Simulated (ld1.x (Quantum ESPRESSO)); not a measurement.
# A PAW potential for lead, from input to tests, part 2 of 2

Aim: build the potential from the settings below, then test how well it stands in for the atom: other configurations, scattering, ghost states and the plane-wave cutoff that it needs.

ld1.x (Quantum ESPRESSO) 7.5; PBE, scalar-relativistic. The steps go on from the part before.

## Step 3: Testing the new file in other configurations

Input file Pb.test.in:

```
 &input
   title='Pb', zed=82., rel=1, dft='PBE', iswitch=2,
   config='[Xe] 4f14 5d10 6s2 6p2'
 /
 &test
   file_pseudo='Pb.UPF', nconf=8,
   configts(1)='5s2 5p6 5d10 6s2 6p2',
   configts(2)='5s2 5p6 5d10 6s2 6p1',
   configts(3)='5s2 5p6 5d10 6s2 6p0',
   configts(4)='5s2 5p6 5d10 6s1 6p0',
   configts(5)='5s2 5p6 5d10 6s2 6p2.3',
   configts(6)='5s2 5p6 5d10 6s1 6p2',
   configts(7)='5s1 5p6 5d10 6s2 6p2',
   configts(8)='5s2 5p6 5d9 6s2 6p2'
 /
```

Command:

```sh
$ ld1.x < Pb.test.in > Pb.test.out
```

Pb.test.out, the pseudopotential blocks, each with the warnings that came before it:

```text
     ---------------------- Testing the pseudopotential ----------------------

     Pb
     scalar relativistic calculation

     atomic number is 82.00   valence charge is 22.00
     dft =SLA  PW   PBX  PBC   lsd =0 sic =0 latt =0  beta=0.20 tr2=1.0E-14
     mesh =1281 r(mesh) =  98.81810 xmin = -7.00 dx = 0.01250

     n l     nl             e AE (Ry)        e PS (Ry)    De AE-PS (Ry)
     1 0     5S   1( 2.00)      -10.59565      -10.59541       -0.00024
     2 1     5P   1( 6.00)       -6.30873       -6.30854       -0.00019
     3 2     5D   1(10.00)       -1.55649       -1.55636       -0.00013
     2 0     6S   1( 2.00)       -0.88491       -0.88488       -0.00003
     3 1     6P   1( 2.00)       -0.25706       -0.25704       -0.00002

     eps = 3.4E-15  iter =  9

     Etot =  -41763.824751 Ry,  -20881.912375 Ha, -568225.783203 eV
     Etotps = -1116.613250 Ry,    -558.306625 Ha,  -15192.297218 eV

     Ekin =     626.301019 Ry,     313.150510 Ha,    8521.259473 eV
     Encl =   -1291.121871 Ry,    -645.560935 Ha,  -17566.607959 eV
     Ehrt =     320.991490 Ry,     160.495745 Ha,    4367.311706 eV
     Ecxc =    -772.783889 Ry,    -386.391944 Ha,  -10514.260439 eV
     (Ecc =     -41.808979 Ry,     -20.904489 Ha,    -568.840138 eV)

     ---------------------- End of pseudopotential test ----------------------

     ---------------------- Testing the pseudopotential ----------------------

     Pb
     [...]
     n l     nl             e AE (Ry)        e PS (Ry)    De AE-PS (Ry)
     1 0     5S   1( 2.00)      -11.16161      -11.16083       -0.00077
     2 1     5P   1( 6.00)       -6.87500       -6.87354       -0.00145
     3 2     5D   1(10.00)       -2.12059       -2.12095        0.00035
     2 0     6S   1( 2.00)       -1.41319       -1.41364        0.00045
     3 1     6P   1( 1.00)       -0.72442       -0.72424       -0.00017

     eps = 1.9E-16  iter = 21

     Etot =  -41763.341466 Ry,  -20881.670733 Ha, -568219.207783 eV
     Etotps = -1116.129833 Ry,    -558.064917 Ha,  -15185.719997 eV
     dEtot_ae =       0.483284 Ry
     dEtot_ps =       0.483417 Ry,   Delta E=      -0.000132 Ry

     [...]
     ---------------------- End of pseudopotential test ----------------------

     ---------------------- Testing the pseudopotential ----------------------

     Pb
     [...]
     n l     nl             e AE (Ry)        e PS (Ry)    De AE-PS (Ry)
     1 0     5S   1( 2.00)      -11.82838      -11.82677       -0.00161
     2 1     5P   1( 6.00)       -7.54184       -7.53838       -0.00347
     3 2     5D   1(10.00)       -2.78165       -2.78268        0.00104
     2 0     6S   1( 2.00)       -2.01698       -2.01829        0.00130
     3 1     6P   1( 0.00)       -1.26226       -1.26173       -0.00053

     eps = 9.6E-15  iter = 19

     Etot =  -41762.353306 Ry,  -20881.176653 Ha, -568205.763175 eV
     Etotps = -1115.141532 Ry,    -557.570766 Ha,  -15172.273470 eV
     dEtot_ae =       1.471445 Ry
     dEtot_ps =       1.471718 Ry,   Delta E=      -0.000273 Ry

     [...]
     ---------------------- End of pseudopotential test ----------------------

     ---------------------- Testing the pseudopotential ----------------------

     Pb
     [...]
     n l     nl             e AE (Ry)        e PS (Ry)    De AE-PS (Ry)
     1 0     5S   1( 2.00)      -12.70221      -12.70195       -0.00026
     2 1     5P   1( 6.00)       -8.41389       -8.41543        0.00153
     3 2     5D   1(10.00)       -3.63340       -3.63159       -0.00181
     2 0     6S   1( 1.00)       -2.75538       -2.75403       -0.00135
     3 1     6P   1( 0.00)       -1.91770       -1.91801        0.00030

     eps = 6.0E-15  iter = 17

     Etot =  -41759.971226 Ry,  -20879.985613 Ha, -568173.353321 eV
     Etotps = -1112.758577 Ry,    -556.379289 Ha,  -15139.851721 eV
     dEtot_ae =       3.853525 Ry
     dEtot_ps =       3.854673 Ry,   Delta E=      -0.001148 Ry

     [...]
     ---------------------- End of pseudopotential test ----------------------

     ---------------------- Testing the pseudopotential ----------------------

     Pb
     [...]
     n l     nl             e AE (Ry)        e PS (Ry)    De AE-PS (Ry)
     1 0     5S   1( 2.00)      -10.45331      -10.45316       -0.00015
     2 1     5P   1( 6.00)       -6.16630       -6.16633        0.00002
     3 2     5D   1(10.00)       -1.41419       -1.41397       -0.00022
     2 0     6S   1( 2.00)       -0.74856       -0.74845       -0.00012
     3 1     6P   1( 2.30)       -0.13670       -0.13669       -0.00000

     eps = 2.6E-15  iter = 13

     Etot =  -41763.883499 Ry,  -20881.941749 Ha, -568226.582508 eV
     Etotps = -1116.672019 Ry,    -558.336009 Ha,  -15193.096805 eV
     dEtot_ae =      -0.058748 Ry
     dEtot_ps =      -0.058769 Ry,   Delta E=       0.000021 Ry

     [...]
     ---------------------- End of pseudopotential test ----------------------

     ---------------------- Testing the pseudopotential ----------------------

     Pb
     [...]
     n l     nl             e AE (Ry)        e PS (Ry)    De AE-PS (Ry)
     1 0     5S   1( 2.00)      -11.29858      -11.29911        0.00053
     2 1     5P   1( 6.00)       -7.01130       -7.01475        0.00345
     3 2     5D   1(10.00)       -2.24735       -2.24439       -0.00297
     2 0     6S   1( 1.00)       -1.49779       -1.49568       -0.00211
     3 1     6P   1( 2.00)       -0.78619       -0.78648        0.00029

     eps = 7.6E-15  iter = 21

     Etot =  -41762.641217 Ry,  -20881.320608 Ha, -568209.680404 eV
     Etotps = -1115.430448 Ry,    -557.715224 Ha,  -15176.204369 eV
     dEtot_ae =       1.183534 Ry
     dEtot_ps =       1.182803 Ry,   Delta E=       0.000731 Ry

     [...]
     ---------------------- End of pseudopotential test ----------------------

     Warning: n=1, l=0 expected 0 nodes, found 1
     ---------------------- Testing the pseudopotential ----------------------

     Pb
     [...]
     n l     nl             e AE (Ry)        e PS (Ry)    De AE-PS (Ry)
     1 0     5S   1( 1.00)      -11.78804      -11.76239       -0.02564  !
     2 1     5P   1( 6.00)       -7.44182       -7.41674       -0.02508  !
     3 2     5D   1(10.00)       -2.55804       -2.56629        0.00825  !
     2 0     6S   1( 2.00)       -1.59953       -1.60128        0.00176
     3 1     6P   1( 2.00)       -0.83560       -0.83495       -0.00065

     eps = 8.6E-15  iter = 24

     Etot =  -41752.655388 Ry,  -20876.327694 Ha, -568073.816278 eV
     Etotps = -1105.447428 Ry,    -552.723714 Ha,  -15040.378470 eV
     dEtot_ae =      11.169363 Ry
     dEtot_ps =      11.165822 Ry,   Delta E=       0.003541 Ry

     [...]
     ---------------------- End of pseudopotential test ----------------------

     ---------------------- Testing the pseudopotential ----------------------

     Pb
     [...]
     n l     nl             e AE (Ry)        e PS (Ry)    De AE-PS (Ry)
     1 0     5S   1( 2.00)      -11.59388      -11.59719        0.00332
     2 1     5P   1( 6.00)       -7.28418       -7.29136        0.00718  !
     3 2     5D   1( 9.00)       -2.46197       -2.45849       -0.00348
     2 0     6S   1( 2.00)       -1.58464       -1.58128       -0.00336
     3 1     6P   1( 2.00)       -0.83129       -0.83189        0.00060

     eps = 6.6E-15  iter = 24

     Etot =  -41761.828340 Ry,  -20880.914170 Ha, -568198.620650 eV
     Etotps = -1114.617873 Ry,    -557.308937 Ha,  -15165.148730 eV
     dEtot_ae =       1.996411 Ry
     dEtot_ps =       1.995377 Ry,   Delta E=       0.001034 Ry

     [...]
     ---------------------- End of pseudopotential test ----------------------
```

The tests as a table, with energies relative to 5s2 5p6 5d10 6s2 6p2. A star marks tests that logged a warning.

| valence configuration | charge | ΔE all-electron (eV) | error AE − PS (meV) |
| --- | --- | --- | --- |
| 5s2 5p6 5d10 6s2 6p1 | +1 | 6.575 | -1.8 |
| 5s2 5p6 5d10 6s2 6p0 | +2 | 20.020 | -3.7 |
| 5s2 5p6 5d10 6s1 6p0 | +3 | 52.430 | -16 |
| 5s2 5p6 5d10 6s2 6p2.3 | -0.3 | -0.799 | +0.3 |
| 5s2 5p6 5d10 6s1 6p2 | +1 | 16.103 | +9.9 |
| 5s1 5p6 5d10 6s2 6p2 * | +1 | 151.967 | +48 |
| 5s2 5p6 5d9 6s2 6p2 | +1 | 27.163 | +14 |

## Step 4: Logarithmic derivatives

Taken from the files of the generation run. The phase is arctan(r·u′/u) with u = r·R, unwrapped, with energies in Ry. A pole is an energy at which the radial function vanishes at the test radius. The pseudo phase is shifted by a multiple of π to meet the all-electron one at the reference energy. Levels narrower than the energy grid can be missing from the poles. The last column is the largest difference on the grid between −1 and +1 Ry.

| channel | radius (bohr) | reference (Ry) | poles AE | poles PS | window around the reference with phases within 0.05 rad (Ry) | largest difference near zero (rad) |
| --- | --- | --- | --- | --- | --- | --- |
| s | 2.04 | -0.88 | -10.56, 3.42 | -10.56, 3.28 | the whole range | 0.002 |
| p | 2.04 | -0.26 | -6.17 | -6.17 | the whole range | 0.000 |
| d | 2.04 | -1.56 | -0.87 | -0.87, 1.66 | below 1.0 | 0.026 |

Phases (rad) along the scan:

```
E (Ry)    d AE    d PS    s AE    s PS
-13.00   1.431   1.428   1.418   1.418
-12.04   1.425   1.422   1.407   1.407
-11.08   1.419   1.415   1.381   1.381
-10.12   1.411   1.407  -1.720  -1.720
 -9.16   1.402   1.397  -1.747  -1.747
 -8.20   1.391   1.385  -1.764  -1.764
 -7.24   1.377   1.371  -1.783  -1.783
 -6.28   1.359   1.353  -1.807  -1.807
 -5.32   1.333   1.327  -1.839  -1.839
 -4.36   1.294   1.288  -1.887  -1.888
 -3.40   1.216   1.209  -1.968  -1.968
 -2.44   0.925   0.918  -2.131  -2.132
 -1.48  -1.252  -1.251  -2.595  -2.596
 -0.52  -1.642  -1.642  -3.757  -3.757
  0.44  -1.758  -1.762  -4.352  -4.354
  1.40  -1.858  -2.300  -4.551  -4.553
  2.36  -2.002  -4.947  -4.647  -4.651
  3.32  -2.324  -5.054  -4.707  -4.715
  4.28  -3.244  -5.182  -4.753  -4.767
```

## Step 5: Plane-wave convergence, by spherical Bessel functions

This step uses the generator's waves and projectors in a separate script. Basis: spherical Bessel functions vanishing at 20 bohr, q² up to the cutoff; potential fixed at the reference.

All-electron valence levels (Ry): 5s -10.5956, 6s -0.8849, 5p -6.3087, 6p -0.2571, 5d -1.5565. The lowest levels of each channel (Ry) by cutoff; the last column sums, over occupied levels, occupation times the distance from the level at 400 Ry. A positive value at high cutoff is not a bound level.

```
cutoff (Ry)      s #1     s #2     p #1     p #2     d #1    f #1  Σ f·Δε (mRy)
          8   -9.6918  -0.5716  -4.2060  -0.1001  -0.8732  0.1025       22198.0
         12  -10.3030  -0.6930  -5.3496  -0.1511  -1.2867  0.1025        9633.8
         18  -10.5471  -0.7836  -6.0351  -0.1971  -1.4991  0.1025        2636.0
         25  -10.5892  -0.8296  -6.2508  -0.2217  -1.5481  0.1025         625.4
         35  -10.5943  -0.8724  -6.3038  -0.2385  -1.5555  0.1025         104.3
         50  -10.5955  -0.8845  -6.3077  -0.2531  -1.5564  0.1025          16.6
         60  -10.5955  -0.8846  -6.3081  -0.2564  -1.5564  0.1025           6.8
         80  -10.5956  -0.8848  -6.3087  -0.2569  -1.5565  0.1025           1.6
        100  -10.5956  -0.8849  -6.3087  -0.2570  -1.5565  0.1025           0.7
        120  -10.5956  -0.8849  -6.3087  -0.2571  -1.5565  0.1025           0.3
        400  -10.5956  -0.8850  -6.3088  -0.2571  -1.5565  0.1025           0.0
```

The sum stays within 10 mRy from 60 Ry and within 1 mRy from 100 Ry. The sum leaves out empty levels, which can need more. Ghost test: no level below the all-electron spectrum of its channel (s, p, d, f tested).

## Step 6: Results

What follows sums up all 2 parts.

| quantity | value |
| --- | --- |
| cutoffs for 10 and 1 mRy, occupied levels | 60 Ry and 100 Ry |
| bound ghosts | none found |
| largest test error (AE − PS) | +48 meV, for 5s1 5p6 5d10 6s2 6p2 (this test logged a warning) |
| largest phase difference near zero energy, channels read | 0.026 rad |
| lowest eigenvalue of the overlap (Bessel basis) | 0.029 (d) |

What this shows: The worst unpolarised test, 5s1 5p6 5d10 6s2 6p2, is off by 48 meV on 152.0 eV; by total energies transferability rates as fair. That test lies far up in energy; among those under 40 eV, nearer to bonding, the largest error is 14 meV. The potential is of middling hardness: the looser tolerance needs 60 Ry. No bound ghost shows below the valence levels. Near zero energy the phases of the channels with partial waves agree within 0.026 rad. The pseudo curves have a pole with no partner nearby in the atom's: d at 1.66 Ry. At positive energy that is a spurious or a displaced resonance. 

The calculation behind this needed 7.5 s (wall time) on one thread of AMD EPYC 7R43. The machine was shared with other jobs, which can slow a run.
